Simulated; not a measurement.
# Be3ZnO: from a guess to a relaxed structure, part 2 of 2

Aim: relax a trial structure of Be3ZnO and see where it ends.

DFT PBE, scalar-relativistic, plane waves, PAW. The steps go on from the part before.

### 5 Spin check on a coarse mesh

input.yaml reads:

```yaml
crystal:
  lattice:
    - [2.4953619038, 1.4406978669, 2.5652983482]
    - [-2.4953619038, 1.4406978669, 2.5652983482]
    - [0.0, -2.8813957338, 2.5652983482]
  atoms:
    - { symbol: Be, position: [0.3993343581, 0.3993343581, 0.9363936735] }
    - { symbol: Be, position: [0.9363936735, 0.3993343581, 0.3993343581] }
    - { symbol: Be, position: [0.3993343581, 0.9363936735, 0.3993343581] }
    - { symbol: Zn, position: [0.9768507784, 0.9768507784, 0.9768507784] }
    - { symbol: O, position: [0.5894868318, 0.5894868318, 0.5894868318], spin: 1.0 }
basis:
  ecutwfc: 420
kpoints:
  mp_grid: { grid: [6, 6, 6] }
hamiltonian:
  xc: pbe
scf:
  occupations: { method: gaussian, width: 0.1 }
  lower_state_search: "off"
output:
  forces: true
  stress: true
  eigenvalues: true
  populations: true
magnetization:
  spin_polarized: true
```

Command:

```
$ dft run input.yaml --threads 1 --pin off --max-ram 2560MiB --backend cpu --events-out ev --progress --plain --runs-dir out
```

The log of the run (excerpt; [...] marks lines left out):

```text
[...]
SCF converged after 17 iterations
Magnetization: 0.0000 μB (12.0000 up, 12.0000 down)
Absolute magnetization: 0.0000 μB (∫|ρ↑−ρ↓|, with the PAW one-centre terms)
Spin contamination: 0.0000 ħ² per cell (⟨S²⟩ above its minimum at these occupations)
[...]
  k-point 0 ↑: bands = ["-13.3994", "-0.7950", "-0.3624", "-0.3624", "-0.2088", "-0.2088", "-0.1041", "0.4284", "0.4284", "2.3753", "6.9236", "6.9236", "8.7306", "10.9226", "10.9226", "11.3214", "12.9839", "12.9839"]
[...]
--- Löwdin populations: 5 sites ---
  site symbol       q [e]    m [muB]
     0     Be      1.1007     0.0000
     1     Be      1.1007     0.0000
     2     Be      1.1007     0.0000
     3     Zn     11.4622     0.0000
     4      O      7.4246    -0.0000
  spilling = 0.075457 (of n_electrons = 24.000000)
```

It took 14 s on 1 thread of Intel Xeon at 2.70GHz, shared host; peak memory 0.4 GiB.

Per atom:

```csv
atom,Löwdin electrons
Be1,1.10
Be2,1.10
Be3,1.10
Zn4,11.46
O5,7.42
```

The Löwdin counts miss 1.81 of the 24 electrons, which the atomic orbitals do not span, so they are no charges.

The same cell is solved with trial moments on O. The largest site moment that stays is 0.00 μB and the cell's total 0.00 μB. The workflow keeps spin only above 0.25 μB on a site, so the next run goes without spin.

### 6 Final relaxation

The end of the coarse run is made exact in the group found at a tolerance of 0.06 Å and reduced to its primitive cell.

input.yaml reads:

```yaml
crystal:
  lattice:
    - [2.4953619038, 1.4406978669, 2.5652983482]
    - [-2.4953619038, 1.4406978669, 2.5652983482]
    - [0.0, -2.8813957338, 2.5652983482]
  atoms:
    - { symbol: Be, position: [0.3993343581, 0.3993343581, 0.9363936735] }
    - { symbol: Be, position: [0.9363936735, 0.3993343581, 0.3993343581] }
    - { symbol: Be, position: [0.3993343581, 0.9363936735, 0.3993343581] }
    - { symbol: Zn, position: [0.9768507784, 0.9768507784, 0.9768507784] }
    - { symbol: O, position: [0.5894868318, 0.5894868318, 0.5894868318] }
basis:
  ecutwfc: 420
kpoints:
  mp_grid: { grid: [12, 12, 12] }
hamiltonian:
  xc: pbe
scf:
  occupations: { method: gaussian, width: 0.1 }
output:
  forces: true
  stress: true
  eigenvalues: true
  write_density: true
  write_potential: true
  elf: true
  volumetric_format: npy
relax:
  adjacent_minimum: "off"
  f_tol: 0.01
  max_steps: 80
  cell: { stress_tol: 0.05 }
```

Command:

```
$ dft run input.yaml --threads 1 --pin off --max-ram 2560MiB --backend cpu --events-out ev --progress --plain --runs-dir out
```

The log of the run:

```text
Warning: RAYON_NUM_THREADS=1 ignored (pool sized by the plan → 1); use --threads N
Engine: dft, x86_64-unknown-linux-gnu
Pseudopotentials: kind: paw
Pseudopotential: Be, paw, valence charge 2, recommended cutoff 420 eV (normal), Be.paw
Pseudopotential: Zn, paw, valence charge 12, recommended cutoff 420 eV (normal), Zn.paw
Pseudopotential: O, paw, valence charge 6, recommended cutoff 420 eV (normal), O.paw
Functional definition: PBE
  parameter kappa = 0.804
  parameter beta = 0.06672455060314922
  exchange = pbe_x(kappa = kappa, mu = beta*pi^2/3)
  correlation = pbe_c(beta = beta)
Crystal: 5 atoms, lattice volume = 55.334 Å³
Basis set: ecut = 420 eV, 1095 PW (Γ), exchange–correlation on 54×54×54 points (8 copies of the dense FFT grid, shifted against one another)
Bands: 17, of which v1, the nominal top of the filled ones, is band 12 counted from 1 (11 counted from 0)
Symmetry: 6 space group operations
Space group: R3m (ITA 160), of the structure as read, at distance tolerance 3.8e-5 Å
k-points: 189 of 1728 (time reversal used)
Non-local potential: Be, projectors of the file, l = 0: 2, l = 1: 2, l = 2: 1
Non-local potential: Zn, projectors of the file, l = 0: 2, l = 1: 2, l = 2: 3, l = 3: 1
Non-local potential: O, projectors of the file, l = 0: 2, l = 1: 2, l = 2: 1
PAW form: soft (Blöchl's): semilocal exchange-correlation on the pseudo side does not see the compensation charge
PAW one-centre angular grid: Be, 110 points (default); XC on 64 Gauss nodes
PAW one-centre angular grid: Zn, 590 points (default); XC on 64 Gauss nodes
PAW one-centre angular grid: O, 110 points (default); XC on 64 Gauss nodes
Initial density: superposition of atomic densities (neutral atoms: chi_scale 0, normalization atom), corrected by the library's trained network
Initial wavefunctions: pseudopotential atomic-orbital guess
Functional: x = pbe(κ = 0.804, μ = 0.2195149727645171), c = pbe(β = 0.06672455060314922)
SCF iter   1: F=—  HF=-4164.694987 eV  |F-HF|=—  |Δ(HF+E_count)|=         —  Δρ=4.46e-3  dr2=9.29e-3  ethr=1.77e-3  ⟨swp⟩=5.0  Hψ=17333  notcnv=0
preconditioner: auto → Kerker (q_TF=auto, 2.374 Å⁻¹)  [metal: Δε(μ)=0.020 eV  Ē_g=11.215 eV  σ=0.100 eV  W_gap=0.11  n_scr=12 (ndim 8)  ℏωp=24.5 eV  f_vac=0.000  D(μ)=1.28/eV (n_scr^D=6)]
SCF iter   2: F=—  HF=-4164.693870 eV  |F-HF|=—  |Δ(HF+E_count)|=   1.12e-3  Δρ=2.42e-3  dr2=3.31e-3  ethr=3.87e-5  ⟨swp⟩=1.2  Hψ=5011  notcnv=0
SCF iter   3: F=—  HF=-4164.693139 eV  |F-HF|=—  |Δ(HF+E_count)|=   7.30e-4  Δρ=1.54e-3  dr2=1.07e-3  ethr=1.38e-5  ⟨swp⟩=2.2  Hψ=5131  notcnv=0
SCF iter   4: F=—  HF=-4164.692796 eV  |F-HF|=—  |Δ(HF+E_count)|=   3.44e-4  Δρ=4.37e-4  dr2=5.91e-5  ethr=4.45e-6  ⟨swp⟩=2.0  Hψ=4988  notcnv=0
SCF iter   5: F=—  HF=-4164.692739 eV  |F-HF|=—  |Δ(HF+E_count)|=   5.69e-5  Δρ=1.84e-4  dr2=9.43e-6  ethr=2.46e-7  ⟨swp⟩=2.3  Hψ=5056  notcnv=0
SCF iter   6: F=—  HF=-4164.692739 eV  |F-HF|=—  |Δ(HF+E_count)|=   2.01e-7  Δρ=3.86e-5  dr2=9.46e-7  ethr=3.93e-8  ⟨swp⟩=2.0  Hψ=5375  notcnv=0
SCF iter   7: F=-4164.692739 eV  HF=-4164.692739 eV  |F-HF|=1.32e-8  |Δ(HF+E_count)|=   1.37e-7  Δρ=1.09e-5  dr2=5.04e-8  ethr=4.17e-10  ⟨swp⟩=7.8  Hψ=21255  notcnv=0
SCF 1 converged in 7 iterations: F = -4164.692739 eV  dr2 = 5.04e-8
relax step   1: F+E_penalty+E_count = -4164.69273925 eV  Δ(F+E_penalty+E_count) = +0.000e0 eV  max|allowed force component| = 1.604e-2 eV/Å  Δτ_max = 0.0000 Å  P = +0.260 GPa  Ω = 55.334 Å³  (7 SCF iters, dr2 threshold 1.00e-7 eV, accepted)
Crystal: 5 atoms, lattice volume = 55.482 Å³
Initial density: handed on by an earlier stage of this run
Initial wavefunctions: those handed on with the density
iter 1 solved again at ethr=1.41e-7 eV; its pass at ethr=3.10e-3 eV (dr2=3.40e-5 eV) is discarded
SCF iter   1: F=—  HF=-4164.692693 eV  |F-HF|=—  |Δ(HF+E_count)|=         —  Δρ=1.95e-4  dr2=2.90e-5  ethr=1.41e-7  ⟨swp⟩=2.0  Hψ=18564  notcnv=0
preconditioner: auto → Kerker (q_TF=auto, 2.373 Å⁻¹)  [metal: Δε(μ)=0.001 eV  Ē_g=11.195 eV  σ=0.100 eV  W_gap=0.01  n_scr=12 (ndim 8)  ℏωp=24.4 eV  f_vac=0.000  D(μ)=1.31/eV (n_scr^D=6)]
SCF iter   2: F=—  HF=-4164.692651 eV  |F-HF|=—  |Δ(HF+E_count)|=   4.20e-5  Δρ=1.12e-4  dr2=1.18e-5  ethr=1.21e-7  ⟨swp⟩=1.0  Hψ=3241  notcnv=0
SCF iter   3: F=—  HF=-4164.692650 eV  |F-HF|=—  |Δ(HF+E_count)|=   7.25e-7  Δρ=1.20e-4  dr2=5.37e-6  ethr=4.90e-8  ⟨swp⟩=2.0  Hψ=5081  notcnv=0
SCF iter   4: F=—  HF=-4164.692647 eV  |F-HF|=—  |Δ(HF+E_count)|=   2.73e-6  Δρ=2.33e-5  dr2=2.72e-7  ethr=2.24e-8  ⟨swp⟩=2.4  Hψ=5300  notcnv=0
SCF iter   5: F=-4164.692647 eV  HF=-4164.692647 eV  |F-HF|=6.72e-8  |Δ(HF+E_count)|=   1.06e-8  Δρ=1.56e-5  dr2=1.05e-7  ethr=7.74e-10  ⟨swp⟩=7.6  Hψ=17694  notcnv=0
SCF 2 converged in 5 iterations: F = -4164.692647 eV  dr2 = 1.05e-7
relax step   2: F+E_penalty+E_count = -4164.69264732 eV  Δ(F+E_penalty+E_count) = +9.194e-5 eV  max|allowed force component| = 1.009e-2 eV/Å  Δτ_max = 0.0009 Å  P = +0.071 GPa  Ω = 55.482 Å³  energy of the carried Pulay correction = -2.250e-4 eV  (5 SCF iters, dr2 threshold 1.86e-7 eV, accepted)
Crystal: 5 atoms, lattice volume = 55.528 Å³
iter 1 solved again at ethr=5.30e-8 eV; its pass at ethr=3.10e-3 eV (dr2=1.27e-5 eV) is discarded
SCF iter   1: F=—  HF=-4164.692647 eV  |F-HF|=—  |Δ(HF+E_count)|=         —  Δρ=1.47e-4  dr2=1.25e-5  ethr=5.30e-8  ⟨swp⟩=2.2  Hψ=18296  notcnv=0
preconditioner: auto → Kerker (q_TF=auto, 2.372 Å⁻¹)  [metal: Δε(μ)=0.006 eV  Ē_g=11.189 eV  σ=0.100 eV  W_gap=0.03  n_scr=12 (ndim 8)  ℏωp=24.4 eV  f_vac=0.000  D(μ)=1.31/eV (n_scr^D=6)]
SCF iter   2: F=—  HF=-4164.692607 eV  |F-HF|=—  |Δ(HF+E_count)|=   3.96e-5  Δρ=7.12e-5  dr2=3.58e-6  ethr=5.21e-8  ⟨swp⟩=2.1  Hψ=5485  notcnv=0
SCF iter   3: F=—  HF=-4164.692606 eV  |F-HF|=—  |Δ(HF+E_count)|=   6.88e-7  Δρ=4.29e-5  dr2=1.05e-6  ethr=1.49e-8  ⟨swp⟩=2.7  Hψ=5737  notcnv=0
SCF iter   4: F=—  HF=-4164.692606 eV  |F-HF|=—  |Δ(HF+E_count)|=   2.60e-7  Δρ=1.71e-5  dr2=1.17e-7  ethr=4.38e-9  ⟨swp⟩=2.1  Hψ=5127  notcnv=0
SCF iter   5: F=—  HF=-4164.692606 eV  |F-HF|=—  |Δ(HF+E_count)|=   2.65e-8  Δρ=6.79e-6  dr2=2.38e-8  ethr=4.86e-10  ⟨swp⟩=2.1  Hψ=4689  notcnv=0
SCF iter   6: F=-4164.692606 eV  HF=-4164.692606 eV  |F-HF|=1.75e-10  |Δ(HF+E_count)|=   1.68e-9  Δρ=1.40e-6  dr2=1.67e-9  ethr=6.14e-11  ⟨swp⟩=6.7  Hψ=15403  notcnv=0
SCF 3 converged in 6 iterations: F = -4164.692606 eV  dr2 = 1.67e-9
relax step   3: F+E_penalty+E_count = -4164.69260601 eV  Δ(F+E_penalty+E_count) = +4.130e-5 eV  max|allowed force component| = 4.129e-3 eV/Å  Δτ_max = 0.0014 Å  P = -0.006 GPa  Ω = 55.528 Å³  energy of the carried Pulay correction = -2.959e-4 eV  (6 SCF iters, dr2 threshold 1.47e-8 eV, accepted)
Initial wavefunctions: pseudopotential atomic-orbital guess (no wavefunctions were taken with the density)
iter 1 solved again at ethr=6.66e-8 eV; its pass at ethr=3.10e-3 eV (dr2=1.60e-5 eV) is discarded
SCF iter   1: F=—  HF=-4164.692940 eV  |F-HF|=—  |Δ(HF+E_count)|=         —  Δρ=7.01e-5  dr2=8.66e-8  ethr=6.66e-8  ⟨swp⟩=3.0  Hψ=25714  notcnv=0
SCF iter   2: F=—  HF=-4164.692917 eV  |F-HF|=—  |Δ(HF+E_count)|=   2.39e-5  Δρ=3.59e-5  dr2=3.33e-8  ethr=3.61e-10  ⟨swp⟩=2.0  Hψ=5495  notcnv=0
SCF iter   3: F=—  HF=-4164.692921 eV  |F-HF|=—  |Δ(HF+E_count)|=   4.14e-6  Δρ=1.16e-5  dr2=2.95e-9  ethr=1.39e-10  ⟨swp⟩=2.4  Hψ=5350  notcnv=0
SCF iter   4: F=—  HF=-4164.692921 eV  |F-HF|=—  |Δ(HF+E_count)|=   4.76e-7  Δρ=1.44e-6  dr2=7.29e-10  ethr=1.23e-11  ⟨swp⟩=2.0  Hψ=5377  notcnv=0
SCF iter   5: F=—  HF=-4164.692921 eV  |F-HF|=—  |Δ(HF+E_count)|=  4.46e-10  Δρ=4.13e-7  dr2=6.16e-11  ethr=3.04e-12  ⟨swp⟩=2.1  Hψ=4935  notcnv=0
SCF iter   6: F=-4164.692921 eV  HF=-4164.692921 eV  |F-HF|=3.64e-12  |Δ(HF+E_count)|=  3.27e-10  Δρ=1.74e-7  dr2=1.72e-11  ethr=1.00e-12  ⟨swp⟩=5.1  Hψ=12904  notcnv=0
SCF 4 converged in 6 iterations: F = -4164.692921 eV  dr2 = 1.72e-11
relax step   4: F+E_penalty+E_count = -4164.69292114 eV  Δ(F+E_penalty+E_count) = -3.151e-4 eV  max|allowed force component| = 4.188e-3 eV/Å  Δτ_max = 0.0000 Å  P = +0.004 GPa  Ω = 55.528 Å³  stress off target by 3.59e-2 GPa  SCF on the basis re-selected at this cell (its energy is not comparable with the rows above)  (6 SCF iters)
basis re-selected at this cell: Δ(F+E_penalty+E_count) = -3.151e-4 eV, ΔP = +0.009 GPa vs the last step (what re-selecting the basis moved, of the pressure what is left beyond the Pulay correction that the steps carried, after the strain that the cell walked since its last selection, with what the two solves' SCF thresholds leave and, on support functions, any second-order correction that the steps lacked; it is no measure of the basis error at this ecutwfc). This SCF's stress stands 3.59e-2 GPa from its target on what of the cell is left free (relax.cell.stress_tol is 5.00e-2 GPa) and its largest allowed force component is 4.19e-3 eV/Å (relax.f_tol is 1.00e-2 eV/Å): within both
SCF converged after 6 iterations
Free energy (F): -4164.692921 eV
Harris-Foulkes:  -4164.692921 eV  (|F-HF|=3.64e-12)
Internal energy: -4164.686349 eV  (E = F + TS)
E sigma→0 (E₀):  -4164.689635 eV
Entropy (-TS):   -0.006573 eV (-1.315 meV/atom)
Fermi energy:    6.990378 eV
--- Per-component energies (eV) ---
  E_band       = -1.990791
  E_kinetic    = 364.821677
  E_local      = -2325.010918  (includes V_loc(G=0)·N_el)
  E_nonlocal   = 670.786161
  E_hartree    = 961.007180
  E_xc         = -268.528713
  E_vxc        = -206.127376  (∫ρ·V_xc dr)
  E_paw        = -2159.794036  (= ΣΔE_a)
  E_vpaw       = -428.476977  (= ΣTr[D̂ρ^β])
  E_aug_tail   = 0.002160  (compensation charges beyond the density's cutoff)
  E_ewald      = -1407.969861
  E_smearing   = -0.006573  (= −TS)
  E_closure    = 0.000000  (closes the sum)
  Σ components = -4164.692921   (vs F -4164.692921, Δ=0.00e0)
--- Forces (eV/Å), atoms counted from 1 ---
  atom   1  Be     0.00000000    -0.00418761     0.00113371
  atom   2  Be     0.00362658     0.00209380     0.00113371
  atom   3  Be    -0.00362658     0.00209380     0.00113371
  atom   4  Zn    -0.00000000     0.00000000    -0.00281654
  atom   5  O      0.00000000    -0.00000000    -0.00058824
  max |Σ_I F_I| component: 3.64e-6 eV/Å
--- Stress (GPa, compression-positive) ---
       -0.012355      -0.000000       0.000000
       -0.000000      -0.012355       0.000000
        0.000000       0.000000       0.035856
  P = ⅓ Tr σ = 0.0037 GPa (0.037 kbar)
--- Band table (eV; the first three rows and the last of 189) ---
  k-point 0: bands = ["-13.4303", "-0.8163", "-0.3963", "-0.3963", "-0.2408", "-0.2408", "-0.1360", "0.3941", "0.3941", "2.3429", "6.8897", "6.8897", "8.6818", "10.8793", "10.8793", "11.2715", "12.9270"]
  k-point 1: bands = ["-13.4263", "-0.8940", "-0.3937", "-0.3443", "-0.2478", "-0.2417", "-0.1262", "0.4024", "0.4313", "2.3328", "6.6652", "6.9376", "8.7096", "10.5617", "10.7722", "11.9766", "12.9080"]
  k-point 2: bands = ["-13.4153", "-1.0550", "-0.3871", "-0.2706", "-0.2648", "-0.2391", "-0.1055", "0.4244", "0.5666", "2.3116", "6.0535", "7.0778", "8.8520", "10.4701", "10.5031", "12.7865", "12.9911"]
  k-point 188: bands = ["-13.2812", "-0.7803", "-0.7803", "-0.4836", "-0.0674", "-0.0674", "0.4132", "0.4132", "0.5436", "3.5658", "4.3994", "5.0728", "5.0728", "8.7601", "11.5653", "11.5653", "15.8855"]
--- Relaxed structure (3 steps of the walk, 3 accepted, 1 SCFs on fresh bases) ---
  F+E_penalty+E_count = -4164.69292114 eV   max|allowed force component| = 4.188e-3 eV/Å   (the final SCF, on the basis selected at the relaxed cell)
  cell:  # Å, volume = 55.5280 Å³
    - [2.4967145248467393, 1.4414788030099135, 2.5714811062648524]
    - [-2.4967145248467393, 1.4414788030099135, 2.5714811062648524]
    - [7.830030349440545e-19, -2.882957606019827, 2.5714811062648524]
  atoms:
    - { symbol: Be, position: [0.39935421280749417, 0.39935421280749417, 0.9364843958375528] }
    - { symbol: Be, position: [0.9364843958375528, 0.3993542128074942, 0.39935421280749417] }
    - { symbol: Be, position: [0.3993542128074942, 0.9364843958375528, 0.39935421280749417] }
    - { symbol: Zn, position: [0.9767854996586884, 0.9767854996586884, 0.9767854996586884] }
    - { symbol: O, position: [0.58942167878877, 0.58942167878877, 0.58942167878877] }
```

Wall time 87 s (1 thread of Intel Xeon at 2.70GHz, shared host); peak memory 0.53 GiB.

Relaxation path:

| step | E - E(step 1) (eV/cell) | largest force component (eV/Å) | pressure (GPa) | volume (Å³) |
| --- | --- | --- | --- | --- |
| 1 | 0.0000 | 0.0160 | 0.26 | 55.33 |
| 2 | 0.0001 | 0.0101 | 0.07 | 55.48 |
| 3 | 0.0001 | 0.0041 | -0.01 | 55.53 |
| 4 | -0.0002 | 0.0042 | 0.00 | 55.53 |

Step 1 is the start. Step 4 repeats the geometry before it on a plane-wave basis chosen anew for that cell, so its energy need not be comparable with the rows above.

Lengths and angles in the start's conventional setting:

|  | before | after | change |
| --- | --- | --- | --- |
| a (Å) | 4.991 | 4.993 | +0.1 % |
| b (Å) | 4.991 | 4.993 | +0.1 % |
| c (Å) | 7.696 | 7.714 | +0.2 % |
| volume (Å³/atom) | 11.07 | 11.11 | +0.3 % |
| shortest distance (Å) | 1.550 | 1.551 | +0.1 % |
| space group (0.01 Å) | R3m | R3m | same |

Forces and stress were held to the start's 6 operations: a distortion of lower symmetry was not tested.

Axes a, b and c in the maps are those of this run's conventional cell (a, b, c = 4.993, 4.993, 7.714 Å).

Density in a lattice plane of the grid's cell (edges 4.99 and 7.71 Å, at 0.000 of the third edge), which holds Be and Zn and O.

Ten even steps from ' ' (0.06 e/Å³) to '@' (32.09 e/Å³):
```
%%--                          --
                                
                                
                                
                                
                                
..                              
::..                          ..
....                          ..
                                
                                
                                
                                
                                
                                
                                
                                
                                
                                
@@--                          --
```
Columns run along the first of these edges and rows up along the second, over one cell in 16 and 20 even steps from the bottom left corner. Atoms in the plane (fractional): Be at (0.49, 0.91), Zn at (1.00, 0.98), O at (1.00, 0.59).

ELF in the same plane.

Ten even steps from ' ' (0.00) to '@' (0.82):
```
    ..--++**--      --**++--..  
  ..::--++++::      ::++++--::..
::::::--====::      ::====--::::
  ......::--------------::......
....    ..::==++++++==::..    ..
%%##++::..--**######**--..::++##
@@@@@@++::==##%%%%%%##==::++@@@@
::##@@##--==%%@@@@@@%%==--##@@##
##@@@@##::--##@@@@@@##--::##@@@@
@@@@##==::--++**##**++--::==##@@
----::..::::----------::::..::--
    ..::--==--::::::--==--::..  
----==****++--::..::--++****==--
######%%##**==::..::==**##%%####
%%%%%%####**==::..::==**####%%%%
####%%##**==--......--==**##%%##
==++****++==::......::==++****++
::::--====--::..  ..::--====--::
  ..::--====--......--====--::..
    ..::==++==..  ..==++==::..  
```
Columns run along the first of these edges and rows up along the second, over one cell in 16 and 20 even steps from the bottom left corner. Atoms in the plane (fractional): Be at (0.49, 0.91), Zn at (1.00, 0.98), O at (1.00, 0.59).

Both are smooth fields of the valence electrons: close to the nuclei they are not physical.

The highest ELF values outside the cores: 0.88 on the O–Be line, 0.7 Å from O; 0.87 between the atoms, 1.2 Å from Be; 0.87 on the Be–Be line, 1.1 Å from Be.

### 7 Outcome

What follows sums up all 2 parts. Changes of volume or cell count from the first structure of part 1.

| quantity | value |
| --- | --- |
| symmetry at the end (tolerance 0.05 Å) | space group R3m (No. 160) |
| conventional cell | a = 4.993 Å, b = 4.993 Å, c = 7.714 Å, α = 90.00°, β = 90.00°, γ = 120.00° |
| volume | 11.11 Å³/atom |
| energy over the elements (uncorrected; H, N, O, F and Cl as molecules) | -0.48 eV/atom |
| gap on the mesh | none (metal) |

In words: The space group R3m (No. 160) is kept, and the volume per atom grows by 5.6 % from the first guess. A negative formation energy is needed for stability but isn't enough; other structures and compounds were not set against it here. No finished test with a distortion of lower symmetry is shown, so the end may be a saddle point. A spin-polarised run here lost its starting moments, which speaks against magnetism, though one start doesn't rule it out. Where forces pass 15 eV/Å atoms stand far too close, the PAW spheres overlap strongly and those numbers are rough. Other magnetic orders were not searched.
